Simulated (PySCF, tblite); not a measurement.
# C5H16AsBO: geometry, infrared bands and NMR shifts

Aim: predict the infrared bands and NMR shifts of C5H16AsBO (`[BH3-][AsH2+][C@H](CC)COC`).

Programs: tblite 0.8.0 and PySCF 2.14.0, with density-fitted response routines of our own. Each step states its level of theory. These are calculated values for one molecule in the gas phase, unless marked as measured. Atoms are numbered from 0 throughout.

## 1. The starting structure

24 atoms, charge 0, multiplicity 1; geometry from: force field or distance geometry start.

Bonds of the start (Å): B0–As1 2.04, As1–C2 1.93, C2–C3 1.50, C3–C4 1.51, C2–C5 1.52, C5–O6 1.37, O6–C7 1.39, B0–H8 1.19, B0–H9 1.20, B0–H10 1.19, As1–H11 1.59, As1–H12 1.58, C2–H13 1.13, C3–H14 1.13, C3–H15 1.11, C4–H16 1.13, C4–H17 1.11, C4–H18 1.11, C5–H19 1.09, C5–H20 1.12, C7–H21 1.13, C7–H22 1.09, C7–H23 1.11.

## 2. Optimising the geometry with GFN2-xTB

What the job is given:

```
{"job": {"kind": "relax", "xc": "GFN2-xTB", "basis": "xTB"}, "charge": 0, "multiplicity": 1}
B      3.272700    -0.893700     0.305700
As     1.304500    -0.762000     0.825500
C      0.410900     0.335500    -0.488000
C      0.174000     1.765500    -0.098500
C     -0.657600     1.964800     1.143400
C     -0.828500    -0.383900    -0.994500
O     -1.749200    -0.678900    -0.023400
C     -2.805700    -1.339700    -0.646600
H      3.475700    -0.180100    -0.628200
H      4.027600    -0.669200     1.207100
H      3.470500    -1.995500    -0.084100
H      0.698800    -2.223500     0.688100
H      1.082400    -0.294700     2.313700
H      1.095300     0.387200    -1.387500
H      1.149700     2.302900     0.078100
H     -0.306300     2.254800    -0.973400
H     -0.540500     3.039400     1.485600
H     -0.333400     1.367600     2.021000
H     -1.746000     1.849600     0.933600
H     -1.311000     0.097900    -1.839000
H     -0.440400    -1.371300    -1.358800
H     -3.620000    -1.622100     0.088000
H     -2.491400    -2.237400    -1.183100
H     -3.343900    -0.693500    -1.377000
```

Launch:

```
$ OMP_NUM_THREADS=1 python probes_run.py task.json out
```

One launch serves the whole session: the jobs run in the order shown.

The program printed:

```text
step      E/eV     max force
  0    -720.44513    2.109
  1    -720.74308    1.267
  2    -720.90434    0.992
  3    -721.03278    0.722
  4    -721.12433    0.888
  5    -721.17085    0.737
  6    -721.19787    0.347
  7    -721.21232    0.329
  8    -721.22690    0.339
  9    -721.24011    0.421
 10    -721.25071    0.329
 11    -721.25951    0.240
 12    -721.26837    0.260
 13    -721.27596    0.165
 14    -721.28139    0.193
 15    -721.28579    0.152
 16    -721.29040    0.202
 17    -721.29544    0.193
 18    -721.30006    0.128
 19    -721.30367    0.132
 20    -721.30729    0.151
 21    -721.31252    0.234
 22    -721.31957    0.247
 23    -721.32690    0.209
 24    -721.33308    0.181
 25    -721.33862    0.157
 26    -721.34419    0.191
 27    -721.35002    0.186
 28    -721.35529    0.157
 29    -721.35955    0.165
 30    -721.36350    0.176
 31    -721.36736    0.160
 32    -721.37041    0.100
 33    -721.37245    0.084
 34    -721.37412    0.102
 35    -721.37603    0.139
 36    -721.37808    0.116
 37    -721.37996    0.090
 38    -721.38169    0.097
 39    -721.38356    0.126
 40    -721.38576    0.151
 41    -721.38803    0.102
 42    -721.39003    0.100
 43    -721.39177    0.126
 44    -721.39368    0.133
 45    -721.39612    0.136
 46    -721.39906    0.124
 47    -721.40171    0.123
 48    -721.40438    0.117
 49    -721.40678    0.104
 50    -721.40930    0.100
 51    -721.41237    0.110
 52    -721.41639    0.137
 53    -721.42070    0.165
 54    -721.42428    0.194
 55    -721.42856    0.225
 56    -721.43475    0.155
 57    -721.44176    0.121
 58    -721.44676    0.117
 59    -721.45272    0.138
 60    -721.45673    0.141
 61    -721.46003    0.115
 62    -721.46298    0.154
 63    -721.46555    0.118
 64    -721.47018    0.104
 65    -721.47284    0.112
 66    -721.47732    0.119
 67    -721.48082    0.109
 68    -721.48488    0.153
 69    -721.48889    0.159
 70    -721.49200    0.167
 71    -721.49621    0.127
 72    -721.50001    0.088
 73    -721.50278    0.095
 74    -721.50535    0.107
 75    -721.50708    0.100
 76    -721.50853    0.077
 77    -721.50999    0.083
 78    -721.51183    0.095
 79    -721.51386    0.096
 80    -721.51537    0.095
 81    -721.51655    0.080
 82    -721.51766    0.064
 83    -721.51948    0.071
 84    -721.52052    0.079
 85    -721.52220    0.076
 86    -721.52340    0.077
 87    -721.52449    0.057
 88    -721.52537    0.056
 89    -721.52613    0.056
 90    -721.52687    0.075
 91    -721.52768    0.077
 92    -721.52865    0.069
 93    -721.52959    0.067
 94    -721.53032    0.060
 95    -721.53089    0.061
 96    -721.53155    0.051
 97    -721.53245    0.061
 98    -721.53376    0.093
 99    -721.53561    0.103
100    -721.53816    0.120
101    -721.54075    0.145
102    -721.54467    0.131
103    -721.54878    0.121
104    -721.55318    0.115
105    -721.55629    0.110
106    -721.56096    0.108
107    -721.56467    0.123
108    -721.56371    0.274
109    -721.56950    0.122
110    -721.57118    0.087
111    -721.57773    0.143
112    -721.57994    0.170
113    -721.58459    0.151
114    -721.58697    0.096
115    -721.58916    0.097
116    -721.59112    0.131
117    -721.59388    0.152
118    -721.59634    0.116
119    -721.59757    0.086
120    -721.59859    0.073
121    -721.59927    0.061
122    -721.60065    0.054
123    -721.60179    0.090
124    -721.60296    0.084
125    -721.60366    0.059
126    -721.60430    0.063
127    -721.60498    0.065
128    -721.60566    0.072
129    -721.60632    0.059
130    -721.60690    0.055
131    -721.60744    0.053
132    -721.60803    0.050
133    -721.60871    0.060
134    -721.60939    0.050
135    -721.60997    0.035
136    -721.61037    0.032
137    -721.61064    0.033
138    -721.61084    0.029
139    -721.61104    0.026
140    -721.61123    0.026
141    -721.61140    0.024
142    -721.61152    0.024
143    -721.61164    0.025
144    -721.61180    0.025
145    -721.61202    0.029
146    -721.61232    0.044
147    -721.61266    0.052
148    -721.61304    0.050
149    -721.61349    0.043
150    -721.61400    0.041
151    -721.61446    0.033
152    -721.61480    0.033
153    -721.61503    0.029
154    -721.61523    0.029
155    -721.61541    0.025
156    -721.61556    0.027
157    -721.61571    0.026
158    -721.61586    0.023
159    -721.61601    0.021
160    -721.61614    0.019
161    -721.61624    0.020
162    -721.61631    0.021
163    -721.61638    0.018
164    -721.61646    0.016
165    -721.61651    0.016
166    -721.61656    0.015
167    -721.61659    0.013
168    -721.61663    0.013
169    -721.61666    0.014
170    -721.61670    0.020
171    -721.61674    0.020
172    -721.61679    0.014
173    -721.61683    0.016
174    -721.61686    0.015
175    -721.61689    0.013
176    -721.61692    0.011
177    -721.61695    0.009
```

The steps of the relaxation: (not every step is listed)

```tsv
step	energy from step 0 (eV)	largest force (eV/Å)
0	0.0000	2.1093
1	-0.2980	1.2671
2	-0.4592	0.9917
3	-0.5877	0.7219
4	-0.6792	0.8882
5	-0.7257	0.7370
6	-0.7527	0.3469
7	-0.7672	0.3295
8	-0.7818	0.3393
24	-0.8880	0.1814
40	-0.9406	0.1507
56	-0.9896	0.1546
72	-1.0549	0.0880
88	-1.0802	0.0555
104	-1.1081	0.1154
120	-1.1535	0.0730
136	-1.1652	0.0324
152	-1.1697	0.0330
168	-1.1715	0.0128
172	-1.1717	0.0144
173	-1.1717	0.0156
174	-1.1717	0.0146
175	-1.1718	0.0127
176	-1.1718	0.0108
177	-1.1718	0.0095
```

Distances of close pairs at the start and the end, largest changes first:

```tsv
bond	before (Å)	after (Å)	change (Å)
As1–H11	1.588	1.489	-0.099
As1–H12	1.576	1.478	-0.098
C4–H16	1.134	1.088	-0.046
C7–H21	1.132	1.088	-0.044
As1–C2	1.931	1.974	+0.043
C5–O6	1.370	1.407	+0.037
C3–H14	1.128	1.097	-0.031
C2–H13	1.131	1.102	-0.029
```

The end geometry stands in the next job.

## 3. Infrared spectrum with GFN2-xTB

What the job is given:

```
{"job": {"kind": "ir", "xc": "GFN2-xTB", "basis": "xTB"}, "charge": 0, "multiplicity": 1}
B      3.217373    -0.407687     0.942048
As     1.320407    -0.972126     0.430870
C      0.371599     0.148986    -0.887312
C      0.385825     1.611933    -0.446372
C     -0.259936     1.828144     0.914649
C     -1.015751    -0.397404    -1.196303
O     -1.630538    -0.813256    -0.000984
C     -2.938627    -1.283481    -0.180474
H      3.066562     0.612899     1.544010
H      3.658383    -1.291525     1.607927
H      3.770628    -0.267069    -0.106825
H      1.106257    -2.286654    -0.233858
H      0.308876    -1.223906     1.478476
H      0.968993     0.077686    -1.810892
H      1.434054     1.932111    -0.393751
H     -0.116590     2.228204    -1.199361
H     -0.256249     2.885399     1.172710
H      0.304594     1.280852     1.676493
H     -1.286355     1.469731     0.921213
H     -1.631261     0.372102    -1.692566
H     -0.935204    -1.256657    -1.884906
H     -3.303359    -1.584348     0.799819
H     -2.962014    -2.145150    -0.859442
H     -3.589398    -0.499023    -0.587612
```

The program printed:

```text
mode    cm-1     km/mol
  1      52.3      4.04
  2      72.8      3.24
  3      83.7      3.75
  4      95.7      7.50
  5     103.7      1.48
  6     153.3      2.11
  7     163.2      2.01
  8     201.6      2.70
  9     223.4      4.55
 10     234.5      0.74
 11     279.7      4.23
 12     299.5      4.70
 13     319.3      0.36
 14     412.4      1.23
 15     424.0      2.16
 16     535.7      8.71
 17     586.2     10.66
 18     673.0     86.22
 19     721.8     17.44
 20     763.2     67.15
 21     799.9      4.83
 22     823.2      2.87
 23     873.2      3.42
 24     964.6     38.17
 25     981.5    216.33
 26    1005.3      4.67
 27    1025.8     12.03
 28    1051.3     12.22
 29    1085.2    101.05
 30    1103.7     48.14
 31    1131.4      4.05
 32    1136.0     31.80
 33    1147.5      7.08
 34    1169.4     12.05
 35    1191.1     29.75
 36    1193.3     31.69
 37    1196.3     30.46
 38    1240.2      4.73
 39    1267.2      1.24
 40    1291.9      3.46
 41    1340.1      7.64
 42    1354.2      8.69
 43    1403.4      5.89
 44    1410.3      0.85
 45    1469.4      5.25
 46    1471.7      1.83
 47    1480.5      6.65
 48    1486.0      2.65
 49    1490.2      4.68
 50    1496.2      0.21
 51    1996.6    531.77
 52    2069.6    438.24
 53    2394.4    181.13
 54    2402.3    117.28
 55    2430.4    158.51
 56    2807.0     68.95
 57    2834.0     55.53
 58    2847.1     90.85
 59    2896.1     50.61
 60    2916.2     33.01
 61    2919.1     62.87
 62    2937.4     10.38
 63    2947.0    112.78
 64    3028.5     36.63
 65    3028.9     17.02
 66    3042.8     16.69
```

The strongest bands and the atoms that carry them (share of the mass-weighted mode):

```tsv
cm⁻¹	km/mol	atoms
982	216.3	H12 43 %, H11 40 %
1085	101.0	H10 28 %, H8 27 %, H9 23 %, B0 11 %
1997	531.8	H11 98 %
2070	438.2	H12 98 %
2394	181.1	H8 68 %, H10 22 %
2402	117.3	H10 70 %, H8 23 %
2430	158.5	H9 91 %
2947	112.8	H17 64 %, H15 29 %
```

## 4. Nuclear shieldings: PBE0/pcSseg-1

Same as in step 3 but for these lines:

```diff
@@ -1,2 +1,2 @@
-{"job": {"kind": "ir", "xc": "GFN2-xTB", "basis": "xTB"}, "charge": 0, "multiplicity": 1}
+{"job": {"kind": "nmr", "xc": "PBE0", "basis": "pcSseg-1"}, "charge": 0, "multiplicity": 1}
 B      3.217373    -0.407687     0.942048
```

Method: GIAO PBE0/pcSseg-1 NMR shielding, non-relativistic, gas phase.

The program printed:

```text
coarse grid: 83144 points
cycle   1  E = -2535.0309907970  dE = -1.246e-01  |g| = 9.752e-01  |ddm| = 4.166e+00
cycle   2  E = -2534.9696665192  dE =  6.132e-02  |g| = 1.060e+00  |ddm| = 1.539e+00
cycle   3  E = -2535.1495805688  dE = -1.799e-01  |g| = 1.943e-01  |ddm| = 1.001e+00
cycle   4  E = -2535.1553865306  dE = -5.806e-03  |g| = 6.610e-02  |ddm| = 1.699e-01
cycle   5  E = -2535.1561344571  dE = -7.479e-04  |g| = 7.991e-03  |ddm| = 5.790e-02
cycle   6  E = -2535.1561465929  dE = -1.214e-05  |g| = 2.587e-03  |ddm| = 1.120e-02
cycle   7  E = -2535.1561483774  dE = -1.784e-06  |g| = 6.167e-04  |ddm| = 2.982e-03
final grid: 177488 points
cycle   8  E = -2535.1562068921  dE = -6.699e-08  |g| = 6.787e-04  |ddm| = 2.485e-03
cycle   9  E = -2535.1562068240  dE =  6.817e-08  |g| = 8.532e-04  |ddm| = 1.359e-03
cycle  10  E = -2535.1562070108  dE = -1.868e-07  |g| = 7.035e-05  |ddm| = 7.771e-04
cycle  11  E = -2535.1562070121  dE = -1.286e-09  |g| = 1.190e-05  |ddm| = 7.352e-05
cycle  12  E = -2535.1562070121  dE = -3.183e-11  |g| = 3.505e-06  |ddm| = 1.232e-05
converged SCF energy = -2535.1562070121

GIAO shielding tensors (ppm)
atom      isotropic    diamagn.    paramagn.     s11        s22        s33       span
  0 B      148.246     188.985     -40.739    140.711    143.636    160.391     19.680
  1 As    1515.392    2879.845   -1364.452   1351.010   1479.900   1715.267    364.258
  2 C      143.478     251.791    -108.313    133.783    139.797    156.855     23.072
  3 C      157.362     248.743     -91.381    145.378    156.456    170.251     24.872
  4 C      171.414     250.633     -79.219    163.826    169.064    181.352     17.525
  5 C      107.031     247.044    -140.013     81.976     98.131    140.986     59.009
  6 O      302.480     403.559    -101.079    274.683    305.013    327.744     53.061
  7 C      126.587     241.643    -115.056     95.555     98.888    185.318     89.763
  8 H       30.619      29.457       1.162     26.008     29.779     36.069     10.061
  9 H       30.578      28.614       1.964     26.189     28.202     37.342     11.153
 10 H       30.733      29.404       1.329     26.494     28.710     36.993     10.499
 11 H       27.856      31.866      -4.010     20.362     23.495     39.711     19.349
 12 H       26.685      32.329      -5.644     18.905     23.803     37.346     18.441
 13 H       29.355      33.665      -4.311     26.006     26.590     35.468      9.462
 14 H       29.430      31.941      -2.511     24.835     28.380     35.076     10.240
 15 H       30.070      31.755      -1.685     25.306     27.819     37.084     11.778
 16 H       30.622      29.530       1.091     25.940     26.942     38.983     13.044
 17 H       30.670      32.704      -2.034     25.349     32.630     34.031      8.681
 18 H       30.441      32.796      -2.356     24.578     31.300     35.444     10.866
 19 H       28.215      32.618      -4.403     24.662     27.871     32.111      7.449
 20 H       28.058      32.524      -4.466     23.795     27.379     33.001      9.206
 21 H       27.792      28.591      -0.799     23.416     25.071     34.888     11.472
 22 H       28.460      27.997       0.463     24.141     25.916     35.323     11.182
 23 H       28.308      28.153       0.155     23.917     25.856     35.150     11.233
```

Wall time 4.5 min (1 thread of Intel Xeon at 2.50GHz, shared host); peak memory 1.1 GiB.

Shifts follow as δ = σ(reference) − σ, with reference shieldings (ppm) from runs at the same level and on the same kind of geometry: 1H TMS 31.72, 13C TMS 186.9, 17O H2O 336.1, 11B BF3·OEt2 100.1, 75As AsH3 1989. The references are single molecules in the gas phase, so shifts against H2O, NH3, PH3, H3PO4 or CFCl3 are not on the usual liquid scales and can be off by tens of ppm. Shifts against hydride references such as AlH4− lie on their own scale. Atoms listed in one row are averaged.

```tsv
atoms	environment	σ (ppm)	δ (ppm)
C5	sp3 CH2 bonded to O	107.0	79.9
C7	methyl carbon bonded to O	126.6	60.3
C2	sp3 CH bonded to As	143.5	43.4
C3	sp3 CH2	157.4	29.6
C4	methyl carbon	171.4	15.5
H12	hydrogen on an arsenic bonded to C, B	26.68	5.03
H11	hydrogen on an arsenic bonded to C, B	27.86	3.86
H20	hydrogen on an sp3 CH2 bonded to O	28.06	3.66
H21, H22, H23	hydrogen on a methyl carbon bonded to O	28.19	3.53
H19	hydrogen on an sp3 CH2 bonded to O	28.21	3.50
H13	hydrogen on an sp3 CH bonded to As	29.35	2.36
H14	hydrogen on an sp3 CH2	29.43	2.29
H15	hydrogen on an sp3 CH2	30.07	1.65
H16, H17, H18	hydrogen on a methyl carbon	30.58	1.14
H8, H9, H10	hydrogen on a boron bonded to As	30.64	1.07
B0	boron bonded to As, 3 H	148.2	-48.2
As1	arsenic bonded to C, B, 2 H	1515	473
O6	ether oxygen	302.5	33.6
```

The run also stored atomic charges by several schemes (e):

```tsv
atoms	Mulliken	IAO	Hirshfeld	ESP fit
B0	-0.15	-0.64	-0.15	-0.26
As1	0.11	0.74	0.37	0.40
C2	-0.47	-0.28	-0.06	-0.13
C3	-0.21	-0.25	-0.07	0.17
C4	-0.28	-0.42	-0.12	-0.30
C5	0.14	-0.05	0.00	-0.09
O6	-0.53	-0.40	-0.12	-0.17
C7	-0.02	-0.20	-0.04	-0.33
```

Mayer bond orders: B0–As1 0.75, As1–C2 0.94, C2–C3 1.02, C3–C4 1.05, C2–C5 0.99, C5–O6 0.92, O6–C7 0.93.

## 5. What came out

```
                                                              quantity                                                           value
                             strongest single infrared mode (GFN2-xTB)                                           1997 cm⁻¹, 532 km/mol
                                          zero-point energy (GFN2-xTB)                                                  122.9 kcal/mol
                                13C shifts against TMS (PBE0/pcSseg-1)                                79.9, 60.3, 43.4, 29.6, 15.5 ppm
1H shifts against TMS (PBE0/pcSseg-1, means over atoms taken as alike)  5.03, 3.86, 3.66, 3.53, 3.50, 2.36, 2.29, 1.65, 1.14, 1.07 ppm
                           11B shifts against BF3·OEt2 (PBE0/pcSseg-1)                                                       -48.2 ppm
                              75As shifts against AsH3 (PBE0/pcSseg-1)                                                         473 ppm
                                17O shifts against H2O (PBE0/pcSseg-1)                                                        33.6 ppm
```

**Reading.** Over 177 steps the energy fell by 1.172 eV; of the close pairs, As1–H11 changed most, 1.588 to 1.489 Å. No mode is imaginary among the 66: a minimum at this level. The strongest single mode, at 1997 cm⁻¹, moves mainly H11. Unscaled tight-binding wavenumbers are off by several per cent, some by more. Its intensities can rank the bands wrongly. C5 (sp3 CH2 bonded to O) lies farthest downfield among carbon, at 79.9 ppm; deshielded by the electronegative neighbour. At PBE0/pcSseg-1: Shielding is most anisotropic at As1 (span 364 ppm, paramagnetic term -1364 ppm). Spin-orbit coupling is left out, which matters for shieldings and couplings at and beside the heavy atoms.
